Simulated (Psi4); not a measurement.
# B2PLYP/3-21G (density fitting, density fitting for correlation, sweep point 2) run of C2H9NSi (SMILES CN(C)[SiH3])

What is the vertical singlet–triplet gap of C2H9NSi at B2PLYP/3-21G (density fitting, density fitting for correlation, sweep point 2)? 

The results are computed with Psi4 1.11.

## 1. Starting point

C2H9NSi: 13 atoms, total charge 0, spin state singlet. As SMILES, `CN(C)[SiH3]`. The shape is that of a PBE0-D4/def2-TZVP optimisation.

Bond lengths: C1–N2 1.442 Å, N2–C3 1.442 Å, N2–Si4 1.717 Å, C1–H5 1.101 Å, C1–H6 1.097 Å, C1–H7 1.092 Å, C3–H8 1.097 Å, C3–H9 1.101 Å, C3–H10 1.092 Å, Si4–H11 1.497 Å, Si4–H12 1.487 Å, Si4–H13 1.487 Å. Some angles: C1–N2–C3 113.7°, C1–N2–Si4 120.9°, C3–N2–Si4 120.9°, N2–C1–H5 112.8°, N2–C1–H6 110.4°, N2–C1–H7 110.5°, N2–C3–H8 110.4°, N2–C3–H9 112.8°, N2–C3–H10 110.5°, N2–Si4–H11 115.3°.

## 2. A single-point energy at B2PLYP/3-21G (density fitting, density fitting for correlation, sweep point 2)

Contents of input.inp:

```
memory 1600 mb

molecule molecule1 {
  0 1
  C     -0.853400     1.051500    -0.567400
  N     -0.064300     0.101400     0.176900
  C      1.257300     0.576800     0.503700
  Si    -0.404400    -1.580400     0.101900
  H     -0.416100     1.292500    -1.548500
  H     -0.947500     1.991500    -0.009400
  H     -1.860700     0.663700    -0.735400
  H      1.197400     1.509100     1.079000
  H      1.870100     0.778300    -0.388400
  H      1.787100    -0.156700     1.115700
  H      0.068700    -2.275300    -1.137100
  H     -1.879700    -1.752300     0.167000
  H      0.265600    -2.234700     1.256700
  units angstrom
  symmetry c1
}

set basis 3-21G
set puream true
set scf_type df
set dft_radial_points 99
set dft_spherical_points 590
set num_frozen_docc 8

e, wfn = energy("b2plyp", return_wfn=True)
print_variables()
```

Launch:

```console
$ psi4 -n 1 input.inp input.out
```

input.out:

```text
[...]
  Running in c1 symmetry.
[...]
  Nuclear repulsion =  180.635291661471058
[...]
  Multiplicity = 1
[...]
  Nalpha       = 21
  Nbeta        = 21
[...]
    Number of basis functions: 58
[...]
   @DF-RKS iter   1:  -422.99225828428581   -5.64173e-01   7.93541e-03 DIIS/ADIIS
[...]
   @DF-RKS iter   7:  -423.10073508704772   -8.00470e-08   6.52706e-07 DIIS
[...]
    Orbital Energies [Eh]
    ---------------------
    Doubly Occupied:
       1A    -66.766828     2A    -14.746424     3A    -10.581442
       4A    -10.581000     5A     -5.609643     6A     -3.858361
       7A     -3.858161     8A     -3.857348     9A     -1.025112
      10A     -0.813018    11A     -0.728604    12A     -0.616674
      13A     -0.524121    14A     -0.521061    15A     -0.519431
      16A     -0.452369    17A     -0.431217    18A     -0.409068
      19A     -0.396328    20A     -0.396059    21A     -0.260635
[...]
  @DF-RKS Final Energy:  -423.10073508704772
   => Energetics <=
    Nuclear Repulsion Energy =            180.6352916614710580
    One-Electron Energy =                -939.1922649380944677
    Two-Electron Energy =                 355.5145777214932536
    DFT Exchange-Correlation Energy =     -20.0583395319175040
    Empirical Dispersion Energy =           0.0000000000000000
    VV10 Nonlocal Energy =                  0.0000000000000000
    Total Energy =                       -423.1007350870477239
[...]
 Multipole Moments:
 ------------------------------------------------------------------------------------
     Multipole            Electronic (a.u.)      Nuclear  (a.u.)        Total (a.u.)
 ------------------------------------------------------------------------------------
 L = 1.  Multiply by 2.5417464519 to convert [e a0] to [Debye]
 Dipole X            :         -0.7526729            0.8914319            0.1387590
 Dipole Y            :         -2.1232662            2.4339578            0.3106915
 Dipole Z            :          0.5416654           -0.6775964           -0.1359310
 Magnitude           :                                                    0.3664158
[...]
```

Run time: 7.5 s. Hardware: 1 thread of Intel Xeon 6975P-C (Granite Rapids), shared host; peak memory 1.2 GiB.

## 3. The triplet at the same level

input.inp: that of step 2 with these lines changed.

```diff
@@ -1,5 +1,5 @@
-memory 1600 mb
+memory 1.6 GB
 
 molecule molecule1 {
-  0 1
+  0 3
   C     -0.853400     1.051500    -0.567400
@@ -17,3 +17,2 @@
   H      0.265600    -2.234700     1.256700
-  units angstrom
   symmetry c1
@@ -21,10 +20,14 @@
 
-set basis 3-21G
-set puream true
-set scf_type df
-set dft_radial_points 99
-set dft_spherical_points 590
-set num_frozen_docc 8
+set {
+  basis 3-21G
+  reference uks
+  puream true
+  scf_type df
+  dft_radial_points 99
+  dft_spherical_points 590
+  num_frozen_docc 8
+  maxiter 100
+}
 
-e, wfn = energy("b2plyp", return_wfn=True)
+energy_value, wavefunction = energy('b2plyp', return_wfn=True)
 print_variables()
```

Launch:

```console
$ psi4 -n 1 input.inp input.out
```

input.out:

```text
[...]
  Running in c1 symmetry.
[...]
  Nuclear repulsion =  180.635291661471058
[...]
  Multiplicity = 3
[...]
  Nalpha       = 22
  Nbeta        = 20
[...]
    Number of basis functions: 58
[...]
   @DF-UKS iter   1:  -422.80440668012818   -3.76322e-01   5.96120e-03 DIIS/ADIIS
[...]
   @DF-UKS iter  10:  -422.88685813964059   -1.78526e-08   4.13862e-07 DIIS
[...]
   @S^2 Observed:                2.008372109E+00
[...]
    Orbital Energies [Eh]
    ---------------------
    Alpha Occupied:
       1A    -66.732013     2A    -14.881280     3A    -10.623485
       4A    -10.623040     5A     -5.576440     6A     -3.827228
       7A     -3.823943     8A     -3.823677     9A     -1.143071
      10A     -0.870078    11A     -0.791355    12A     -0.656750
      13A     -0.611158    14A     -0.593771    15A     -0.535452
      16A     -0.503642    17A     -0.476652    18A     -0.463041
      19A     -0.419452    20A     -0.370642    21A     -0.354918
      22A     -0.031924
    Alpha Virtual:
      23A      0.146456    24A      0.147644    25A      0.169191
[...]
  @DF-UKS Final Energy:  -422.88685813964059
   => Energetics <=
    Nuclear Repulsion Energy =            180.6352916614710580
    One-Electron Energy =                -937.9922849079514435
    Two-Electron Energy =                 354.4848594735382790
    DFT Exchange-Correlation Energy =     -20.0147243666984451
    Empirical Dispersion Energy =           0.0000000000000000
    VV10 Nonlocal Energy =                  0.0000000000000000
    Total Energy =                       -422.8868581396405943
[...]
 Multipole Moments:
 ------------------------------------------------------------------------------------
     Multipole            Electronic (a.u.)      Nuclear  (a.u.)        Total (a.u.)
 ------------------------------------------------------------------------------------
 L = 1.  Multiply by 2.5417464519 to convert [e a0] to [Debye]
 Dipole X            :         -0.3315964            0.8914319            0.5598355
 Dipole Y            :         -0.1401468            2.4339578            2.2938110
 Dipole Z            :          0.5907914           -0.6775964           -0.0868050
 Magnitude           :                                                    2.3627357
[...]
```

Run time: 14 s. Hardware: 1 thread of Intel Xeon 6975P-C (Granite Rapids), shared host; peak memory 1.2 GiB.

## 4. Results

At B2PLYP/3-21G (density fitting, density fitting for correlation, sweep point 2), 8 core orbitals frozen:

```
                                                         quantity          value
                                            singlet: total energy  -423.21702 Eh
                       singlet: HOMO energy (SCF part's orbitals)       -7.09 eV
                       singlet: LUMO energy (SCF part's orbitals)        2.73 eV
                     singlet: HOMO–LUMO gap (SCF part's orbitals)        9.83 eV
                                            triplet: total energy  -423.00069 Eh
triplet: HOMO energy (SCF part's orbitals) (highest over α and β)       -0.87 eV
                                                    triplet: ⟨S²⟩          2.008
                 vertical energy of the triplet above the singlet       5.887 eV
```

In words: At this shape the triplet lies 5.89 eV (136 kcal/mol) above the singlet.
